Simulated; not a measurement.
# interstitial Li in Be: molecular dynamics

The plan is to see whether the interstitial stays in its void or moves on. The start is relaxed first. Runs: 300 steps of 1 fs at constant energy, with velocities drawn for 1800 K; 200 steps of 1.5 fs under a Nosé-Hoover thermostat at 1260 K. The host cell (hcp) has 16 atoms; the extra atom is the last.

Method: DFT PBEsol, plane waves, PAW, scalar-relativistic, no spin polarisation.

### Step 1. The starting structure

The cell holds 17 atoms (Be16Li): a = 4.580 Å, b = 3.966 Å, c = 7.177 Å, α = 90.00°, β = 90.00°, γ = 90.00°.

Its coordinates follow in the input file.

### Step 2. Relaxing the start

input.yaml reads:

```yaml
crystal:
  lattice:
    - [-2.29, -3.966396, 0.0]
    - [3.435, -1.983198, 0.0]
    - [0.0, 0.0, 7.17686]
  atoms:
    - { symbol: Be, position: [0.75, 0.5, 0.0] }
    - { symbol: Be, position: [0.5, 0.3333333, 0.25] }
    - { symbol: Be, position: [0.75, 0.5, 0.5] }
    - { symbol: Be, position: [0.5, 0.3333333, 0.75] }
    - { symbol: Be, position: [0.5, 0.0, 0.0] }
    - { symbol: Be, position: [0.25, 0.8333333, 0.25] }
    - { symbol: Be, position: [0.5, 0.0, 0.5] }
    - { symbol: Be, position: [0.25, 0.8333333, 0.75] }
    - { symbol: Be, position: [0.25, 0.5, 0.0] }
    - { symbol: Be, position: [0.0, 0.3333333, 0.25] }
    - { symbol: Be, position: [0.25, 0.5, 0.5] }
    - { symbol: Be, position: [0.0, 0.3333333, 0.75] }
    - { symbol: Be, position: [0.0, 0.0, 0.0] }
    - { symbol: Be, position: [0.75, 0.8333333, 0.25] }
    - { symbol: Be, position: [0.0, 0.0, 0.5] }
    - { symbol: Be, position: [0.75, 0.8333333, 0.75] }
    - { symbol: Li, position: [-0.0034373, 0.6820984, 0.1229727] }
basis:
  ecutwfc: 420.0
kpoints:
  mp_grid: { grid: [3, 3, 2] }
hamiltonian:
  xc: pbesol
scf:
  occupations: { method: fermi_dirac, width: 0.05 }
  lower_state_search: "off"
relax:
  f_tol: 0.08
  max_steps: 25
  adjacent_minimum: "off"
output:
  write_density: true
  write_potential: true
  elf: true
  volumetric_format: npy
```

On the command line:

```console
> dft run input.yaml --threads 1 --pin off --max-ram 3072MiB --backend cpu --events-out ev --progress --plain --runs-dir out
```

What it wrote, shortened:

```text
Warning: RAYON_NUM_THREADS=1 ignored (pool sized by the plan → 1); use --threads N
[...]
Pseudopotentials: kind: paw
Pseudopotential: Be, paw, valence charge 2, recommended cutoff 420 eV (normal), Be.paw
Pseudopotential: Li, paw, valence charge 3, recommended cutoff 420 eV (normal), Li.paw
Functional definition: PBEsol
[...]
Crystal: 17 atoms, lattice volume = 130.376 Å³
Basis set: ecut = 420 eV, 2561 PW (Γ), exchange–correlation on 64×54×96 points (8 copies of the dense FFT grid, shifted against one another)
Bands: 35, of which v1, the nominal top of the filled ones, is band 18 counted from 1 (17 counted from 0)
Symmetry: 1 space group operations
Space group: P1 (ITA 1), of the structure as read, at distance tolerance 5.1e-5 Å
[...]
relax step   5: F+E_penalty+E_count = -1643.32408191 eV  Δ(F+E_penalty+E_count) = -2.154e-1 eV  max|allowed force component| = 3.754e-1 eV/Å  Δτ_max = 0.2000 Å  (5 SCF iters, dr2 threshold 2.87e-5 eV, accepted)
[...]
relax step   7: F+E_penalty+E_count = -1643.53745462 eV  Δ(F+E_penalty+E_count) = -1.195e-1 eV  max|allowed force component| = 5.896e-1 eV/Å  Δτ_max = 0.2000 Å  (5 SCF iters, dr2 threshold 2.63e-5 eV, accepted)
[...]
relax step   8: F+E_penalty+E_count = -1643.66913880 eV  Δ(F+E_penalty+E_count) = -1.317e-1 eV  max|allowed force component| = 4.878e-1 eV/Å  Δτ_max = 0.1951 Å  (4 SCF iters, dr2 threshold 1.00e-4 eV, accepted)
[...]
relax step   9: F+E_penalty+E_count = -1643.84661411 eV  Δ(F+E_penalty+E_count) = -1.775e-1 eV  max|allowed force component| = 2.470e-1 eV/Å  Δτ_max = 0.2000 Å  (4 SCF iters, dr2 threshold 1.00e-4 eV, accepted)
```

### Step 3. More of the same log: start relaxed

Output, continued:

```text
preconditioner: auto → Resta (q_TF=auto, 2.191 Å⁻¹)  ε∞=5.0  [insulator: Δε(μ)=0.121 eV  Ē_g=9.399 eV  σ=0.050 eV  W_gap=0.54  n_scr=20 (ndim 8)  ℏωp=18.7 eV  f_vac=0.000  D(μ)=2.64/eV (n_scr^D=16)  ε∞_Penn≈5.0]
preconditioner: auto → Kerker (q_TF=auto, 2.191 Å⁻¹)  [metal: Δε(μ)=0.098 eV  Ē_g=9.399 eV  σ=0.050 eV  W_gap=0.45  n_scr=20 (ndim 8)  ℏωp=18.7 eV  f_vac=0.000  D(μ)=2.75/eV (n_scr^D=16)]
  Residual-converged pass: ⟨swp⟩=1.0  Hψ=390  notcnv=0  max |occ|·‖R‖ = 7.0e-9 eV (tolerance 1.0e-8 eV)  dr2=5.16e-7  dr2_onsite=3.63e-9  max |Δocc| = 3.3e-11
relax step  10: F+E_penalty+E_count = -1643.92081811 eV  Δ(F+E_penalty+E_count) = -7.420e-2 eV  max|allowed force component| = 2.518e-1 eV/Å  Δτ_max = 0.1924 Å  (5 SCF iters, dr2 threshold 1.56e-5 eV, accepted)
preconditioner: auto → Resta (q_TF=auto, 2.191 Å⁻¹)  ε∞=4.9  [insulator: Δε(μ)=0.162 eV  Ē_g=9.403 eV  σ=0.050 eV  W_gap=0.67  n_scr=20 (ndim 8)  ℏωp=18.7 eV  f_vac=0.000  D(μ)=1.59/eV (n_scr^D=4)  ε∞_Penn≈4.9]
relax step  11: F+E_penalty+E_count = -1644.00062059 eV  Δ(F+E_penalty+E_count) = -7.980e-2 eV  max|allowed force component| = 1.565e-1 eV/Å  Δτ_max = 0.2000 Å  (5 SCF iters, dr2 threshold 1.63e-5 eV, accepted)
preconditioner: auto → Resta (q_TF=auto, 2.191 Å⁻¹)  ε∞=4.9  [insulator: Δε(μ)=0.338 eV  Ē_g=9.409 eV  σ=0.050 eV  W_gap=0.93  n_scr=20 (ndim 8)  ℏωp=18.7 eV  f_vac=0.000  D(μ)=0.43/eV (n_scr^D=0)  ε∞_Penn≈4.9]
  Residual-converged pass: ⟨swp⟩=1.0  Hψ=390  notcnv=0  max |occ|·‖R‖ = 7.0e-9 eV (tolerance 1.0e-8 eV)  dr2=1.06e-6  dr2_onsite=1.54e-8  max |Δocc| = 1.0e-11
relax step  12: F+E_penalty+E_count = -1643.97482336 eV  Δ(F+E_penalty+E_count) = +2.580e-2 eV  max|allowed force component| = 2.126e-1 eV/Å  Δτ_max = 0.2000 Å  (5 SCF iters, dr2 threshold 9.46e-6 eV, rejected (line search))
preconditioner: auto → Resta (q_TF=auto, 2.191 Å⁻¹)  ε∞=5.0  [insulator: Δε(μ)=0.250 eV  Ē_g=9.399 eV  σ=0.050 eV  W_gap=0.85  n_scr=20 (ndim 8)  ℏωp=18.7 eV  f_vac=0.000  D(μ)=0.80/eV (n_scr^D=2)  ε∞_Penn≈5.0]
relax step  13: F+E_penalty+E_count = -1644.01547707 eV  Δ(F+E_penalty+E_count) = -1.486e-2 eV  max|allowed force component| = 1.437e-1 eV/Å  Δτ_max = 0.0972 Å  (7 SCF iters, accepted)
preconditioner: auto → Resta (q_TF=auto, 2.191 Å⁻¹)  ε∞=5.0  [insulator: Δε(μ)=0.202 eV  Ē_g=9.397 eV  σ=0.050 eV  W_gap=0.77  n_scr=20 (ndim 8)  ℏωp=18.7 eV  f_vac=0.000  D(μ)=1.07/eV (n_scr^D=2)  ε∞_Penn≈5.0]
relax step  14: F+E_penalty+E_count = -1644.01691898 eV  Δ(F+E_penalty+E_count) = -1.442e-3 eV  max|allowed force component| = 8.112e-2 eV/Å  Δτ_max = 0.0627 Å  (4 SCF iters, dr2 threshold 7.97e-6 eV, accepted)
preconditioner: auto → Resta (q_TF=auto, 2.191 Å⁻¹)  ε∞=4.9  [insulator: Δε(μ)=0.272 eV  Ē_g=9.401 eV  σ=0.050 eV  W_gap=0.88  n_scr=20 (ndim 8)  ℏωp=18.7 eV  f_vac=0.000  D(μ)=0.66/eV (n_scr^D=2)  ε∞_Penn≈4.9]
relax step  15: F+E_penalty+E_count = -1644.02220122 eV  Δ(F+E_penalty+E_count) = -5.282e-3 eV  max|allowed force component| = 9.077e-2 eV/Å  Δτ_max = 0.0511 Å  (6 SCF iters, accepted)
preconditioner: auto → Resta (q_TF=auto, 2.191 Å⁻¹)  ε∞=4.9  [insulator: Δε(μ)=0.249 eV  Ē_g=9.400 eV  σ=0.050 eV  W_gap=0.85  n_scr=20 (ndim 8)  ℏωp=18.7 eV  f_vac=0.000  D(μ)=0.76/eV (n_scr^D=2)  ε∞_Penn≈4.9]
relax step  16: F+E_penalty+E_count = -1644.02280945 eV  Δ(F+E_penalty+E_count) = -6.082e-4 eV  max|allowed force component| = 1.463e-2 eV/Å  Δτ_max = 0.0151 Å  (5 SCF iters, accepted)
NSCF: frozen V_eff on 10 k-points
the band table was solved once a step of the walk had ended and its energy, with any forces and stress, was formed, with the checks that follow a solve (1859 applications of the Hamiltonian). They found nothing against the state; the energy, forces and stress were not computed again (output.eigenvalues in the input reference)
Free energy (F): -1644.022809 eV
Harris-Foulkes:  -1644.022809 eV  (|F-HF|=9.30e-9)
Internal energy: -1644.014883 eV  (E = F + TS)
E sigma→0 (E₀):  -1644.018846 eV
Entropy (-TS):   -0.007926 eV (-0.466 meV/atom)
Fermi energy:    8.033504 eV
--- Per-component energies (eV) ---
[...]
  E_band       = 32.046848
  E_kinetic    = 372.099492
  E_local      = -84.730269  (includes V_loc(G=0)·N_el)
  E_nonlocal   = 42.354068
  E_hartree    = 45.210553
  E_xc         = -330.009951
  E_vxc        = -353.432744  (∫ρ·V_xc dr)
  E_paw        = -936.566984  (= ΣΔE_a)
  E_vpaw       = -34.664617  (= ΣTr[D̂ρ^β])
  E_aug_tail   = 0.000002  (compensation charges beyond the density's cutoff)
  E_ewald      = -752.524296
  E_core_change = 0.152501  (= ΣΔE_core)
  E_smearing   = -0.007926  (= −TS)
  E_closure    = 0.000000  (closes the sum)
  Σ components = -1644.022809   (vs F -1644.022809, Δ=0.00e0)
--- Forces (eV/Å), atoms counted from 1 ---
  atom   1  Be    -0.00106982     0.00887319    -0.00592702
  atom   2  Be     0.01162550     0.00888506    -0.00893237
  atom   3  Be    -0.00567313    -0.00925952     0.00470122
  atom   4  Be     0.00273100     0.00649823    -0.00275994
  atom   5  Be    -0.00312266     0.00113833    -0.00567496
  atom   6  Be    -0.00469146     0.00800725    -0.01045680
  atom   7  Be    -0.00071837    -0.00668314     0.00972747
  atom   8  Be    -0.00023305    -0.00133216    -0.00518704
  atom   9  Be     0.00535277     0.00412029     0.00817969
  atom  10  Be     0.00954643    -0.01084472     0.00896414
  atom  11  Be    -0.00297266     0.00376912     0.00300852
  atom  12  Be    -0.00685337     0.00061316    -0.00578786
  atom  13  Be     0.00067840     0.00456109     0.01463314
  atom  14  Be    -0.00438968    -0.01201234     0.00003300
  atom  15  Be    -0.00095785     0.00269595    -0.00403247
  atom  16  Be     0.00100659     0.00030039    -0.00545417
  atom  17  Li    -0.00023619    -0.00935466     0.00493604
  max |Σ_I F_I| component: 2.94e-5 eV/Å
--- Band table (eV; the first three rows and the last of 10) ---
  k-point 0: bands = ["-37.2027", "-2.9392", "-0.9911", "-0.7695", "2.1845", "2.2058", "3.1738", "3.6575", "3.8369", "3.8788", "4.3135", "4.4790", "4.7423", "4.8967", "5.0431", "6.9952", "7.7454", "8.6497", "8.9243", "9.1890", "9.7770", "10.2843", "10.4545", "10.6137", "11.3724", "11.8427", "11.9891", "12.1987", "12.5351", "13.1255", "13.9757", "14.3990", "14.8989", "15.0885", "15.1757"]
  k-point 1: bands = ["-37.2027", "-2.5407", "-2.2989", "1.4561", "1.6882", "2.6220", "2.6339", "2.6917", "2.7509", "3.5754", "3.9054", "4.9094", "5.1364", "6.0186", "6.3343", "6.6936", "6.9412", "7.7062", "8.6951", "9.7690", "10.3145", "10.4011", "10.6564", "11.3032", "11.6090", "11.7603", "11.7960", "12.0707", "12.6386", "12.8547", "13.0671", "14.4207", "15.0022", "15.2516", "15.4063"]
  k-point 2: bands = ["-37.2026", "-2.2009", "-0.2371", "-0.1743", "0.2872", "2.1198", "2.1951", "2.8282", "2.8534", "3.8690", "4.2367", "4.5828", "4.6526", "4.7766", "5.4432", "5.8652", "7.1056", "8.1610", "8.7468", "9.2225", "9.7834", "9.9080", "10.4055", "11.3077", "11.6467", "12.6715", "13.1636", "13.5658", "13.8700", "14.4764", "14.7533", "15.2590", "15.7202", "16.1200", "16.8419"]
  k-point 9: bands = ["-37.2026", "-1.1758", "-1.0896", "0.5307", "0.5498", "1.1553", "1.3337", "2.7448", "2.8720", "2.9444", "3.3295", "4.5234", "4.6117", "5.2720", "5.4667", "6.3355", "6.4046", "8.5875", "9.4471", "10.9080", "11.1946", "11.6307", "11.8076", "12.1545", "12.4818", "12.9463", "13.2313", "13.4901", "13.6875", "14.0684", "14.3407", "14.9711", "15.5429", "15.9058", "15.9646"]
--- Relaxed structure (16 steps of the walk, 15 accepted, 0 SCFs on fresh bases) ---
  F+E_penalty+E_count = -1644.02280945 eV   max|allowed force component| = 1.463e-2 eV/Å
  atoms:
    - { symbol: Be, position: [0.7598007345598508, 0.4261915923654028, -0.016664373958206632] }
    - { symbol: Be, position: [0.4678928279708578, 0.49464774830225267, 0.19731467953699916] }
    - { symbol: Be, position: [0.7628128485535681, 0.4489108484275756, 0.5027747922218933] }
    - { symbol: Be, position: [0.5084704557335823, 0.29098800122230184, 0.7419902888168144] }
    - { symbol: Be, position: [0.5081441859465338, -0.0558910444528638, 0.013945390572486891] }
    - { symbol: Be, position: [0.2856496584048978, 0.8958980437917095, 0.2740032312873021] }
    - { symbol: Be, position: [0.5236225539023172, -0.06417091567111113, 0.5217348600554939] }
    - { symbol: Be, position: [0.2620635877791868, 0.8031479740862905, 0.7421306216693752] }
    - { symbol: Be, position: [0.2398841448626508, 0.47789446862861673, -0.03773711553695559] }
    - { symbol: Be, position: [0.06353692760866853, 0.2925921187809799, 0.21901957326474572] }
    - { symbol: Be, position: [0.2726905330585884, 0.4534145692352559, 0.4708273861489206] }
    - { symbol: Be, position: [0.012984410965588, 0.29602634983138437, 0.7354913938538468] }
    - { symbol: Be, position: [0.02135488880530951, -0.02287088399432783, -0.017432960443351655] }
    - { symbol: Be, position: [0.6759763084619141, 1.1285866232069925, 0.2829645168368987] }
    - { symbol: Be, position: [0.0036225623744212876, -0.02239200255759497, 0.49927099095795446] }
    - { symbol: Be, position: [0.7665888189147947, 0.7901872373572976, 0.7530320747048079] }
    - { symbol: Li, position: [-0.13853274790273207, 0.7156040714398375, 0.24030735001097508] }
```

It took 51 s on 1 thread of Arm Neoverse V2, shared host; peak memory 0.33 GiB.

The steps of the relaxation:

| step | energy from step 1 (eV/cell) | largest force component (eV/Å) |
| --- | --- | --- |
| 1 | 0.0000 | 3.8949 |
| 2 | -1.9620 | 2.6275 |
| 3 | -3.6279 | 0.5985 |
| 4 | -3.7247 | 0.6780 |
| 5 | -3.9401 | 0.3754 |
| 6 | -4.0339 | 0.2931 |
| 7 | -4.1534 | 0.5896 |
| 8 | -4.2851 | 0.4878 |
| 9 | -4.4626 | 0.2470 |
| 10 | -4.5368 | 0.2518 |
| 11 | -4.6166 | 0.1565 |
| 12x | -4.5908 | 0.2126 |
| 13 | -4.6315 | 0.1437 |
| 14 | -4.6329 | 0.0811 |
| 15 | -4.6382 | 0.0908 |
| 16 | -4.6388 | 0.0146 |

Step 1 is the start. 1 step was tried and not accepted (marked x).

Largest move: Be14, 1.24 Å.

### Step 4. Run 1

300 steps of 1 fs at constant energy, with velocities drawn for 1800 K, from the relaxed start.

input.yaml reads:

```yaml
crystal:
  lattice:
    - [-2.29, -3.966396, 0.0]
    - [3.435, -1.983198, 0.0]
    - [0.0, 0.0, 7.17686]
  atoms:
    - { symbol: Be, position: [0.75980073, 0.42619159, -0.01666437] }
    - { symbol: Be, position: [0.46789283, 0.49464775, 0.19731468] }
    - { symbol: Be, position: [0.76281285, 0.44891085, 0.50277479] }
    - { symbol: Be, position: [0.50847046, 0.290988, 0.74199029] }
    - { symbol: Be, position: [0.50814419, -0.05589104, 0.01394539] }
    - { symbol: Be, position: [0.28564966, 0.89589804, 0.27400323] }
    - { symbol: Be, position: [0.52362255, -0.06417092, 0.52173486] }
    - { symbol: Be, position: [0.26206359, 0.80314797, 0.74213062] }
    - { symbol: Be, position: [0.23988414, 0.47789447, -0.03773712] }
    - { symbol: Be, position: [0.06353693, 0.29259212, 0.21901957] }
    - { symbol: Be, position: [0.27269053, 0.45341457, 0.47082739] }
    - { symbol: Be, position: [0.01298441, 0.29602635, 0.73549139] }
    - { symbol: Be, position: [0.02135489, -0.02287088, -0.01743296] }
    - { symbol: Be, position: [0.67597631, 1.12858662, 0.28296452] }
    - { symbol: Be, position: [0.00362256, -0.022392, 0.49927099] }
    - { symbol: Be, position: [0.76658882, 0.79018724, 0.75303207] }
    - { symbol: Li, position: [-0.13853275, 0.71560407, 0.24030735] }
basis:
  ecutwfc: 420.0
kpoints:
  mp_grid: { grid: [3, 3, 2] }
hamiltonian:
  xc: pbesol
scf:
  occupations: { method: fermi_dirac, width: 0.05 }
  lower_state_search: "off"
md:
  timestep: 1
  n_steps: 300
  ensemble: nve
  temperature: 1800.0
  initial_velocities: maxwell_boltzmann
  seed: 668008
```

On the command line:

```console
> dft run input.yaml --threads 1 --pin off --max-ram 3072MiB --backend cpu --events-out ev --progress --plain --runs-dir out
```

What it wrote, shortened:

```text
Warning: md: disabling space-group detection — thermal motion breaks the input geometry's symmetry, so no spatial operation reduces the k-mesh or symmetrises the density; time reversal is kept, so that k and −k are solved as one point where they differ and the mesh holds both, and exact [...]
Warning: RAYON_NUM_THREADS=1 ignored (pool sized by the plan → 1); use --threads N
[...]
[... 3 set-up lines as earlier in the session ...]
[...]
md step    21: t =    21.00 fs  T =   808.9 K  F+E_penalty+E_count = -1641.96892312 eV  E_kin = 1.672972 eV  conserved = -1640.29595085 eV  (3 SCF iters)
[...]
md step    28: t =    28.00 fs  T =   768.1 K  F+E_penalty+E_count = -1641.88274363 eV  E_kin = 1.588637 eV  conserved = -1640.29410622 eV  (3 SCF iters)
md step    29: t =    29.00 fs  T =   779.4 K  F+E_penalty+E_count = -1641.90635098 eV  E_kin = 1.611977 eV  conserved = -1640.29437393 eV  (3 SCF iters)
md step    30: t =    30.00 fs  T =   794.4 K  F+E_penalty+E_count = -1641.93760447 eV  E_kin = 1.642911 eV  conserved = -1640.29469352 eV  (7 SCF iters)
```

### Step 5. More of the same log: dynamics from the start

The log, continued, shortened:

```text
md step    31: t =    31.00 fs  T =   810.6 K  F+E_penalty+E_count = -1641.97141116 eV  E_kin = 1.676434 eV  conserved = -1640.29497733 eV  (3 SCF iters)
[...]
md step    48: t =    48.00 fs  T =   781.9 K  F+E_penalty+E_count = -1641.91189369 eV  E_kin = 1.617045 eV  conserved = -1640.29484842 eV  (3 SCF iters)
[...]
  atom   4  Be     0.77522985    -0.26057680    -0.01517505
  atom   5  Be     0.08133478    -0.47429685    -0.46205204
  atom   6  Be    -0.01091469    -0.78303525     0.70275649
  atom   7  Be    -0.04857136     1.49448858     1.17825891
  atom   8  Be    -0.76721915     0.91518920    -1.33827620
[...]
--- MD trajectory: 300 steps, t = 0.0 → 300.0 fs ---
  final state: T = 1012.0 K   F+E_penalty+E_count = -1642.38809728 eV   E_kin = 2.093034 eV
  conserved energy: peak-to-peak 9.617e-3 eV (5.657e-4 eV/atom) over 300.0 fs
```

Run time: 9 min. Hardware: 1 thread of Arm Neoverse V2, shared host; peak memory 0.37 GiB.

### Step 6. What the atoms did

The trajectory, every 16 steps (energies from step 0); msd is the mean square displacement from the start, the centre of mass held:

| time (fs) | T (K) | potential energy change (meV/atom) | total energy change (meV/atom) | msd Be (Å²) | msd Li (Å²) |
| --- | --- | --- | --- | --- | --- |
| 0.0 | 1800 | 0.0 | 0.00 | 0.000 | 0.000 |
| 16.0 | 691 | 135.2 | 0.30 | 0.055 | 0.007 |
| 32.0 | 826 | 118.8 | 0.29 | 0.081 | 0.063 |
| 48.0 | 782 | 124.2 | 0.31 | 0.079 | 0.305 |
| 64.0 | 1078 | 88.0 | 0.22 | 0.065 | 0.237 |
| 80.0 | 678 | 136.9 | 0.39 | 0.074 | 0.062 |
| 96.0 | 889 | 111.1 | 0.31 | 0.066 | 0.172 |
| 112.0 | 859 | 114.8 | 0.32 | 0.073 | 0.058 |
| 128.0 | 816 | 120.1 | 0.38 | 0.080 | 0.079 |
| 144.0 | 1060 | 90.3 | 0.27 | 0.099 | 0.071 |
| 160.0 | 1039 | 92.9 | 0.30 | 0.164 | 0.134 |
| 176.0 | 1124 | 82.5 | 0.30 | 0.254 | 0.190 |
| 192.0 | 712 | 132.8 | 0.40 | 0.335 | 0.207 |
| 208.0 | 1121 | 82.8 | 0.26 | 0.388 | 0.169 |
| 224.0 | 616 | 144.5 | 0.40 | 0.426 | 0.163 |
| 240.0 | 1060 | 90.3 | 0.28 | 0.387 | 0.174 |
| 256.0 | 779 | 124.5 | 0.32 | 0.329 | 0.119 |
| 272.0 | 938 | 105.1 | 0.31 | 0.294 | 0.128 |
| 288.0 | 927 | 106.6 | 0.35 | 0.293 | 0.190 |
| 300.0 | 1012 | 96.2 | 0.30 | 0.293 | 0.247 |

time (fs), T (K) and a bar:
```
      0.0       1800 ##############################
     13.0        590 
     26.0        763 #####
     39.0        872 #######
     52.0        678 ###
     65.0       1088 #############
     78.0        626 #
     91.0        912 ########
    104.0        802 ######
    117.0        918 ########
    130.0        814 ######
    143.0       1095 #############
    157.0        920 ########
    170.0       1197 ###############
    183.0        864 #######
    196.0        864 #######
    209.0       1094 #############
    222.0        575 
    235.0       1078 ############
    248.0        776 #####
    261.0        897 ########
    274.0        971 ##########
    287.0        940 #########
    300.0       1012 ###########
```

Maxima of the velocity power spectrum (cm⁻¹, relative height; resolution about 220 cm⁻¹): 560 (100).

[end of part 1 of 2]
